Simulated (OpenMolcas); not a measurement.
# C5H10O2 (isopropyl acetate): a chain of runs, part 2 of 2

OpenMolcas 26.06. Earlier steps stand in the parts before.

## 5. Outcome

This closing draws on all 2 parts.

```
                                                                           quantity          value
                                                 run 1, HF/ANO-RCC-MB: total energy  -344.68170 Eh
                                                run 1, HF/ANO-RCC-MB: dipole moment         1.80 D
                                                  run 1, HF/ANO-RCC-MB: HOMO energy      -12.88 eV
                                                  run 1, HF/ANO-RCC-MB: LUMO energy        4.45 eV
                                                run 1, HF/ANO-RCC-MB: HOMO–LUMO gap       17.32 eV
                  run 2, CASSCF(10,10)/ANO-RCC-VDZ: energy of the lowest of 3 roots  -345.14900 Eh
                   run 2, CASSCF(10,10)/ANO-RCC-VDZ: dipole moment (CASSCF density)         1.32 D
run 2, CASSCF(10,10)/ANO-RCC-VDZ: lowest excitation energy within this active space        6.34 eV
                  run 3, CASPT2(10,10)/ANO-RCC-VDZ: energy of the lowest of 3 roots  -345.69530 Eh
                   run 3, CASPT2(10,10)/ANO-RCC-VDZ: dipole moment (CASSCF density)         1.32 D
run 3, CASPT2(10,10)/ANO-RCC-VDZ: lowest excitation energy within this active space        6.03 eV
```

The orbitals (run 2, CASSCF(10,10)/ANO-RCC-VDZ) are averaged over several states, so each root lies above its own optimum (it can stand above Hartree-Fock), and forces and dipoles share that bias. The basis has no diffuse functions, so Rydberg states are missing or pushed up, and the true lowest state may lie lower. The brightest of the 2 transitions from the ground state lies at 8.41 eV (147 nm, f = 0.351); the lowest, at 6.03 eV, has f = 0.001.

Time and hardware: 3 timed runs behind this (inputs of 17 atoms) took 8.7 s to 1.7 min of wall time each, on one thread of Arm Neoverse V1. Launch command of the longest: `pymolcas step2.input > step2.log`. The hosts were shared, so the times are rough.
